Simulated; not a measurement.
# CaMg2Pd: the cost of one run

Program: an electronic-structure code. Level of theory: DFT PBE, scalar-relativistic, plane waves, PAW. These are calculated values, not measurements.

1 further run of the same task is left out (it didn't finish). Runs told in other sessions of the task aren't counted.

## 1. The structure to begin with

The structure is monoclinic, space group Cm (No. 8). The conventional cell has a = 6.034 Å, b = 3.534 Å, c = 6.073 Å, α = 90.00°, β = 90.50°, γ = 90.00°. Ca (site symmetry m) has 4 Mg at 2.49 to 2.80 Å in its first shell of neighbours. Mg (site symmetry m) has 3 Ca at 2.49 to 2.68 Å and 3 Pd at 2.54 to 2.62 Å in its first shell of neighbours. Mg (site symmetry m) has 3 Pd at 2.13 to 2.33 Å in its first shell of neighbours. Pd (site symmetry m) has 6 Mg at 2.13 to 2.62 Å in its first shell of neighbours.

Coordinates:

```
Ca Mg Pd
1.0
     3.01696   -1.76682    0.00000
     3.01696    1.76682    0.00000
    -0.05321    0.00000    6.07286
Ca Mg Pd
1 2 1
Cartesian
  5.8692 0.0000 3.1301
  2.0217 0.0000 4.6835
  3.9790 0.0000 1.0678
  0.1182 0.0000 0.2279
```

Recipe of the guess: LiCrS2 type (P-3m1) distorted into a subgroup (Cm, No. 8). Lengths come from tabulated atomic sizes and are only a guess.

## 2. The guess as it stands, on a coarse mesh

The input, input.yaml:

```yaml
crystal:
  lattice:
    - [3.0169617, -1.76681702, 0.0]
    - [3.0169617, 1.76681702, 0.0]
    - [-0.05321072, 0.0, 6.07285809]
  atoms:
    - { symbol: Ca, position: [0.97723945, 0.97723945, 0.51541689] }
    - { symbol: Mg, position: [0.34185123, 0.34185123, 0.7712245] }
    - { symbol: Mg, position: [0.66098512, 0.66098512, 0.17583559] }
    - { symbol: Pd, position: [0.0199242, 0.0199242, 0.03752301] }
basis:
  ecutwfc: 420
kpoints:
  mp_grid: { grid: [6, 6, 4] }
hamiltonian:
  xc: pbe
scf:
  occupations: { method: gaussian, width: 0.1 }
  lower_state_search: "off"
output:
  forces: true
  stress: true
  eigenvalues: true
```

On the command line:

```
$ dft run input.yaml --threads 1 --pin off --max-ram 2560MiB --backend cpu --events-out ev --progress --plain --runs-dir out
```

Q: Estimate wall time and peak memory on 1 thread of Intel Xeon at 2.50GHz (Skylake/Cascade Lake), shared host.

About 14 s, with a peak of 0.4 GiB.
